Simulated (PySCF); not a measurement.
# C5CrN5 ([Cr(CN)5]2-): the cost of one run

Computed with PySCF 2.14.0 and routines of our own; the level stands in each step. Atoms count from 0.

### 1 The system as given

11 atoms, charge -2, states of the metal's open shell are computed; geometry from: model start, shaken.

### 2 Relaxing the molecule at PBE0-D3(BJ)/def2-SVP

What the job is given:

```
{"job": {"xc": "PBE0", "basis": "def2-SVP", "d3": "d3bj", "grid": 1, "maxiter": 45, "solvent": "water", "kind": "geom"}, "charge": -2, "metal": "Cr", "open_shell": "d3"}
Cr     0.000020     0.004480    -0.004110
C     -0.013360    -0.006820     1.940130
N      0.000900     0.020100     3.112620
C     -0.009310     0.007350    -1.949650
N      0.001580    -0.013960    -3.120440
C      1.965430    -0.020160    -0.006860
N      3.091480    -0.019340    -0.027630
C     -0.981030     1.674070     0.004070
N     -1.557650     2.699200    -0.037750
C     -0.985580    -1.693810     0.001700
N     -1.582950    -2.709170    -0.014680
```

Started as:

```console
$ OMP_NUM_THREADS=1 python lf_run.py task.json out
```

This one command runs all jobs of the session in turn.

Q: Estimate the wall time and peak memory of this first job on 1 thread of Arm Neoverse V1, shared host.

About 7 min, with a peak of 1.4 GiB.
